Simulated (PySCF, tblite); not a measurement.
# C₆H₁₀GeOS: geometry, infrared bands and NMR shifts

What infrared bands and NMR shifts should C₆H₁₀GeOS (`CCc1cc([O][GeH3])cs1`) show?

Programs: tblite 0.8.0 and PySCF 2.14.0, with density-fitted response routines of our own. Each step states its level of theory. These are calculated values for one molecule in the gas phase, unless marked as measured. Atoms are numbered from 0 throughout.

## Step 1: The molecule as given

19 atoms, charge 0, multiplicity 1; geometry from: force field or distance geometry start.

Bonds of the start (Å): C0–C1 1.52, C1–C2 1.50, C2–C3 1.37, C3–C4 1.40, C4–O5 1.39, O5–Ge6 1.82, C4–C7 1.39, C7–S8 1.69, S8–C2 1.68, C0–H9 1.11, C0–H10 1.12, C0–H11 1.11, C1–H12 1.11, C1–H13 1.10, C3–H14 1.09, Ge6–H15 1.57, Ge6–H16 1.55, Ge6–H17 1.55, C7–H18 1.08.

## Step 2: Optimising the geometry with GFN2-xTB

The job: settings as JSON, then the geometry in Å.

```
{"job": {"kind": "relax", "xc": "GFN2-xTB", "basis": "xTB"}, "charge": 0, "multiplicity": 1}
C     -2.889300    -0.518600     0.597800
C     -2.081200    -0.760400    -0.670500
C     -0.878300     0.139600    -0.701000
C      0.339600    -0.088900    -0.109700
C      1.241900     0.970500    -0.246900
O      2.543600     0.996500     0.244100
Ge     3.299100    -0.364900     1.181100
C      0.726700     2.051500    -0.959000
S     -0.856500     1.672200    -1.394900
H     -2.288200    -0.711400     1.508600
H     -3.778000    -1.198100     0.609200
H     -3.265200     0.530800     0.622200
H     -1.743500    -1.822100    -0.668800
H     -2.706100    -0.589600    -1.558600
H      0.558400    -1.001700     0.435300
H      2.464600    -0.628100     2.479200
H      3.314400    -1.643900     0.312700
H      4.748500     0.004600     1.575700
H      1.239600     2.971300    -1.183500
```

On the command line:

```console
> OMP_NUM_THREADS=1 python probes_run.py task.json out
```

The driver reads the jobs from task.json and runs them one after another.

The log of the run:

```text
step      E/eV     max force
  0    -739.64791    2.307
  1    -739.81844    0.712
  2    -739.86541    0.625
  3    -739.89767    0.550
  4    -739.91817    0.529
  5    -739.92937    0.311
  6    -739.93798    0.291
  7    -739.94689    0.276
  8    -739.95745    0.313
  9    -739.96548    0.221
 10    -739.97068    0.172
 11    -739.97354    0.115
 12    -739.97519    0.098
 13    -739.97628    0.072
 14    -739.97702    0.058
 15    -739.97759    0.070
 16    -739.97809    0.071
 17    -739.97849    0.049
 18    -739.97874    0.044
 19    -739.97891    0.029
 20    -739.97907    0.035
 21    -739.97927    0.034
 22    -739.97951    0.041
 23    -739.97982    0.049
 24    -739.98021    0.050
 25    -739.98074    0.069
 26    -739.98143    0.086
 27    -739.98220    0.085
 28    -739.98292    0.067
 29    -739.98351    0.050
 30    -739.98400    0.063
 31    -739.98443    0.055
 32    -739.98478    0.056
 33    -739.98500    0.039
 34    -739.98511    0.026
 35    -739.98517    0.026
 36    -739.98521    0.023
 37    -739.98525    0.015
 38    -739.98528    0.014
 39    -739.98530    0.016
 40    -739.98533    0.016
 41    -739.98536    0.017
 42    -739.98540    0.017
 43    -739.98546    0.023
 44    -739.98550    0.020
 45    -739.98554    0.014
 46    -739.98556    0.013
 47    -739.98558    0.012
 48    -739.98561    0.016
 49    -739.98565    0.018
 50    -739.98570    0.023
 51    -739.98575    0.021
 52    -739.98580    0.018
 53    -739.98585    0.021
 54    -739.98590    0.017
 55    -739.98595    0.019
 56    -739.98601    0.016
 57    -739.98606    0.013
 58    -739.98609    0.013
 59    -739.98611    0.014
 60    -739.98613    0.012
 61    -739.98615    0.009
```

Along the way: (not every step is listed)

| step | energy from step 0 (eV) | largest force (eV/Å) |
| --- | --- | --- |
| 0 | 0.0000 | 2.3069 |
| 1 | -0.1705 | 0.7118 |
| 2 | -0.2175 | 0.6251 |
| 3 | -0.2498 | 0.5497 |
| 4 | -0.2703 | 0.5287 |
| 5 | -0.2815 | 0.3113 |
| 6 | -0.2901 | 0.2913 |
| 7 | -0.2990 | 0.2762 |
| 8 | -0.3095 | 0.3134 |
| 12 | -0.3273 | 0.0982 |
| 16 | -0.3302 | 0.0709 |
| 20 | -0.3312 | 0.0349 |
| 24 | -0.3323 | 0.0504 |
| 28 | -0.3350 | 0.0673 |
| 32 | -0.3369 | 0.0557 |
| 36 | -0.3373 | 0.0227 |
| 40 | -0.3374 | 0.0165 |
| 44 | -0.3376 | 0.0202 |
| 48 | -0.3377 | 0.0157 |
| 52 | -0.3379 | 0.0177 |
| 56 | -0.3381 | 0.0164 |
| 57 | -0.3381 | 0.0126 |
| 58 | -0.3382 | 0.0129 |
| 59 | -0.3382 | 0.0139 |
| 60 | -0.3382 | 0.0117 |
| 61 | -0.3382 | 0.0094 |

Distances of close pairs at the start and the end, largest changes first:

| bond | before (Å) | after (Å) | change (Å) |
| --- | --- | --- | --- |
| Ge6–H15 | 1.565 | 1.503 | -0.062 |
| O5–Ge6 | 1.817 | 1.755 | -0.062 |
| Ge6–H17 | 1.547 | 1.486 | -0.061 |
| C2–S8 | 1.683 | 1.733 | +0.050 |
| Ge6–H16 | 1.546 | 1.503 | -0.043 |
| C4–O5 | 1.391 | 1.355 | -0.036 |
| C7–S8 | 1.685 | 1.720 | +0.035 |
| C4–C7 | 1.393 | 1.361 | -0.032 |

The next job starts from the end point, and lists it.

## Step 3: Harmonic vibrations with GFN2-xTB

The job: settings as JSON, then the geometry in Å.

```
{"job": {"kind": "ir", "xc": "GFN2-xTB", "basis": "xTB"}, "charge": 0, "multiplicity": 1}
C     -2.953367    -0.488212     0.571374
C     -2.089489    -0.747211    -0.665807
C     -0.863534     0.101300    -0.650667
C      0.341286    -0.166328    -0.083773
C      1.274009     0.897309    -0.212517
O      2.543972     0.890611     0.260727
Ge     3.340783    -0.368759     1.188138
C      0.755783     1.964919    -0.879509
S     -0.873919     1.685262    -1.353122
H     -2.397437    -0.722452     1.476372
H     -3.848383    -1.104757     0.540923
H     -3.251410     0.556957     0.609310
H     -1.796124    -1.799327    -0.691733
H     -2.671565    -0.528250    -1.562899
H      0.587782    -1.092314     0.413589
H      2.582673    -0.617423     2.462359
H      3.413565    -1.628991     0.371937
H      4.658211     0.286118     1.396995
H      1.237359     2.890799    -1.118582
```

The log of the run:

```text
mode    cm-1     km/mol
  1      27.5      0.11
  2      49.6      0.66
  3      85.7      0.34
  4     113.4      0.14
  5     145.9      0.01
  6     193.0      0.75
  7     259.1      7.45
  8     264.3      2.12
  9     301.9      0.07
 10     320.4      7.59
 11     464.4     16.98
 12     493.5      0.56
 13     556.8     13.91
 14     567.7     76.18
 15     595.8     22.58
 16     619.9    104.58
 17     644.6    176.59
 18     704.4     20.08
 19     711.0     21.21
 20     755.3    274.24
 21     782.4     40.45
 22     802.2    120.65
 23     824.7     92.16
 24     826.9     61.90
 25     874.9     18.08
 26     978.0     39.57
 27     996.8     29.85
 28    1062.1      6.50
 29    1077.0      9.32
 30    1116.4    120.19
 31    1135.5      1.23
 32    1184.6     64.99
 33    1249.6     16.16
 34    1316.2      0.34
 35    1379.0    154.09
 36    1406.0      2.69
 37    1468.6      1.25
 38    1494.7      4.50
 39    1495.7     33.59
 40    1503.1      8.81
 41    1591.4    104.84
 42    1932.6    100.51
 43    1989.0    516.70
 44    2114.0    360.74
 45    2971.1     23.18
 46    2986.1     16.95
 47    3037.8     37.72
 48    3038.5     41.05
 49    3041.9     18.21
 50    3068.5     38.45
 51    3177.1      3.79
```

Which atoms move in the most intense modes:

| cm⁻¹ | km/mol | atoms |
| --- | --- | --- |
| 645 | 176.6 | O5 33 %, C4 13 % |
| 755 | 274.2 | H17 41 %, H15 26 %, H16 25 % |
| 802 | 120.7 | H14 34 %, H17 31 %, H16 12 %, H15 11 % |
| 1116 | 120.2 | H18 52 %, C7 19 %, O5 13 % |
| 1379 | 154.1 | C4 58 %, C3 25 % |
| 1591 | 104.8 | C2 33 %, C3 29 %, C4 21 %, C7 12 % |
| 1989 | 516.7 | H16 50 %, H15 48 % |
| 2114 | 360.7 | H17 93 % |

## Step 4: Shielding tensors: PBE0/pcSseg-1

Same as in step 3 but for these lines:

```diff
@@ -1,2 +1,2 @@
-{"job": {"kind": "ir", "xc": "GFN2-xTB", "basis": "xTB"}, "charge": 0, "multiplicity": 1}
+{"job": {"kind": "nmr", "xc": "PBE0", "basis": "pcSseg-1"}, "charge": 0, "multiplicity": 1}
 C     -2.953367    -0.488212     0.571374
```

Level: GIAO PBE0/pcSseg-1 NMR shielding, non-relativistic, gas phase.

The log of the run:

```text
coarse grid: 74712 points
cycle   1  E = -2783.8951094907  dE =  8.366e-01  |g| = 1.088e+00  |ddm| = 4.348e+00
cycle   2  E = -2783.7229872197  dE =  1.721e-01  |g| = 1.421e+00  |ddm| = 1.726e+00
cycle   3  E = -2784.0119761370  dE = -2.890e-01  |g| = 2.891e-01  |ddm| = 1.325e+00
cycle   4  E = -2784.0272269754  dE = -1.525e-02  |g| = 7.601e-02  |ddm| = 2.937e-01
cycle   5  E = -2784.0281197266  dE = -8.928e-04  |g| = 2.185e-02  |ddm| = 8.137e-02
cycle   6  E = -2784.0282272555  dE = -1.075e-04  |g| = 7.351e-03  |ddm| = 2.436e-02
cycle   7  E = -2784.0282388853  dE = -1.163e-05  |g| = 1.658e-03  |ddm| = 8.619e-03
cycle   8  E = -2784.0282395413  dE = -6.560e-07  |g| = 5.557e-04  |ddm| = 2.553e-03
final grid: 156960 points
cycle   9  E = -2784.0282659819  dE =  5.619e-08  |g| = 8.603e-04  |ddm| = 2.892e-03
cycle  10  E = -2784.0282655383  dE =  4.435e-07  |g| = 1.540e-03  |ddm| = 2.493e-03
cycle  11  E = -2784.0282661712  dE = -6.329e-07  |g| = 1.555e-04  |ddm| = 1.623e-03
cycle  12  E = -2784.0282661769  dE = -5.643e-09  |g| = 1.335e-05  |ddm| = 1.606e-04
cycle  13  E = -2784.0282661769  dE = -3.274e-11  |g| = 7.911e-06  |ddm| = 2.524e-05
converged SCF energy = -2784.0282661769

GIAO shielding tensors (ppm)
atom      isotropic    diamagn.    paramagn.     s11        s22        s33       span
  0 C      163.560     246.220     -82.660    150.726    153.824    186.129     35.403
  1 C      157.646     244.462     -86.816    143.465    156.013    173.461     29.997
  2 C       30.332     266.516    -236.184    -46.014      2.296    134.714    180.728
  3 C       69.224     257.704    -188.480     -3.017     69.128    141.561    144.579
  4 C       25.848     255.201    -229.353    -39.618     32.764     84.397    124.015
  5 O      262.238     403.493    -141.255    159.075    293.688    333.951    174.876
  6 Ge    1418.064    2756.223   -1338.159   1312.742   1314.549   1626.900    314.158
  7 C       78.120     261.869    -183.749      9.465     84.388    140.506    131.041
  8 S      318.019    1058.506    -740.487    155.596    388.105    410.356    254.760
  9 H       30.529      30.402       0.127     26.020     30.118     35.448      9.428
 10 H       30.403      27.209       3.194     26.240     26.647     38.322     12.083
 11 H       30.492      29.427       1.064     26.021     30.290     35.164      9.144
 12 H       28.844      30.779      -1.935     24.014     28.322     34.195     10.181
 13 H       29.157      29.969      -0.812     23.964     29.006     34.500     10.536
 14 H       25.347      36.301     -10.954     21.232     24.027     30.782      9.550
 15 H       26.551      29.122      -2.571     20.063     22.778     36.812     16.750
 16 H       26.521      28.845      -2.324     20.077     22.577     36.909     16.832
 17 H       26.850      28.038      -1.189     19.302     22.666     38.581     19.278
 18 H       25.550      32.035      -6.486     21.566     26.641     28.441      6.875
```

It took 90 s on 1 thread of Arm Neoverse N1, shared host; peak memory 1 GiB.

Shifts follow as δ = σ(reference) − σ, with reference shieldings (ppm) from runs at the same level and on the same kind of geometry: ¹H TMS 31.72, ¹³C TMS 186.9, ¹⁷O H2O 336.1, ³³S CS2 504, ⁷³Ge GeMe4 1331. The references are single molecules in the gas phase, so shifts against H2O, NH3, PH3, H3PO4 or CFCl3 are not on the usual liquid scales and can be off by tens of ppm. Atoms listed in one row are averaged.

| atoms | environment | σ (ppm) | δ (ppm) |
| --- | --- | --- | --- |
| C4 | aromatic carbon bearing oxygen | 25.8 | 161.1 |
| C2 | substituted aromatic carbon next to the ring sulfur | 30.3 | 156.6 |
| C3 | aromatic CH | 69.2 | 117.7 |
| C7 | aromatic CH next to the ring sulfur | 78.1 | 108.8 |
| C1 | sp3 CH2 on an aromatic ring | 157.6 | 29.3 |
| C0 | methyl carbon | 163.6 | 23.4 |
| H14 | hydrogen on an aromatic CH | 25.35 | 6.37 |
| H18 | hydrogen on an aromatic CH next to the ring sulfur | 25.55 | 6.17 |
| H15, H16, H17 | hydrogen on a germanium bonded to O | 26.64 | 5.08 |
| H12, H13 | hydrogen on an sp3 CH2 on an aromatic ring | 29.00 | 2.72 |
| H9, H10, H11 | hydrogen on a methyl carbon | 30.47 | 1.24 |
| O5 | oxygen bonded to C, Ge | 262.2 | 73.8 |
| Ge6 | germanium bonded to O, 3 H | 1418 | -87 |
| S8 | aromatic ring sulfur | 318 | 186 |

The run also stored atomic charges by several schemes (e):

| atoms | Mulliken | IAO | Hirshfeld | ESP fit |
| --- | --- | --- | --- | --- |
| C0 | -0.26 | -0.41 | -0.12 | -0.14 |
| C1 | -0.12 | -0.26 | -0.07 | 0.18 |
| C2 | -0.44 | -0.13 | -0.02 | -0.28 |
| C3 | -0.05 | -0.25 | -0.10 | -0.14 |
| C4 | 0.33 | 0.18 | 0.04 | 0.28 |
| O5 | -0.71 | -0.56 | -0.22 | -0.40 |
| Ge6 | 0.50 | 0.74 | 0.40 | 0.48 |
| C7 | -0.30 | -0.38 | -0.12 | -0.43 |
| S8 | 0.28 | 0.32 | 0.09 | 0.08 |

Mayer bond orders: C0–C1 1.04, C1–C2 1.04, C2–C3 1.53, C3–C4 1.23, C4–O5 0.94, O5–Ge6 0.78, C4–C7 1.58, C7–S8 1.13, S8–C2 1.19.

Ring of atoms C2, C3, C4, C7, S8: NICS(0) -13.2, NICS(1) -10.3, NICS(1)zz -22.5 ppm (means of both faces).

## Step 5: Summary of results

| quantity | value |
| --- | --- |
| strongest single infrared mode (GFN2-xTB) | 1989 cm⁻¹, 517 km/mol |
| zero-point energy (GFN2-xTB) | 85.5 kcal/mol |
| ¹³C shifts against TMS (PBE0/pcSseg-1) | 161.1, 156.6, 117.7, 108.8, 29.3, 23.4 ppm |
| ¹H shifts against TMS (PBE0/pcSseg-1, means over atoms taken as alike) | 6.37, 6.17, 5.08, 2.72, 1.24 ppm |
| ¹⁷O shifts against H2O (PBE0/pcSseg-1) | 73.8 ppm |
| ⁷³Ge shifts against GeMe4 (PBE0/pcSseg-1) | -87 ppm |
| ³³S shifts against CS2 (PBE0/pcSseg-1) | 186 ppm |

**Reading.** The optimisation took 61 steps and gained 0.338 eV; among the close pairs (by a distance rule), Ge6–H15 changed most, from 1.565 to 1.503 Å. All 51 modes are real, so the xTB geometry is a minimum. The strongest single mode, at 1989 cm⁻¹, moves mainly H16 and H15. Unscaled tight-binding wavenumbers are off by several per cent, some by more. Its intensities can rank the bands wrongly. At PBE0/pcSseg-1: Shielding is most anisotropic at Ge6 (span 314 ppm, paramagnetic term -1338 ppm). NICS(1)zz of -22 ppm above the planar ring from C2 marks a diatropic (aromatic) ring current. Spin-orbit coupling is left out, which matters for shieldings and couplings at and beside the heavy atoms.
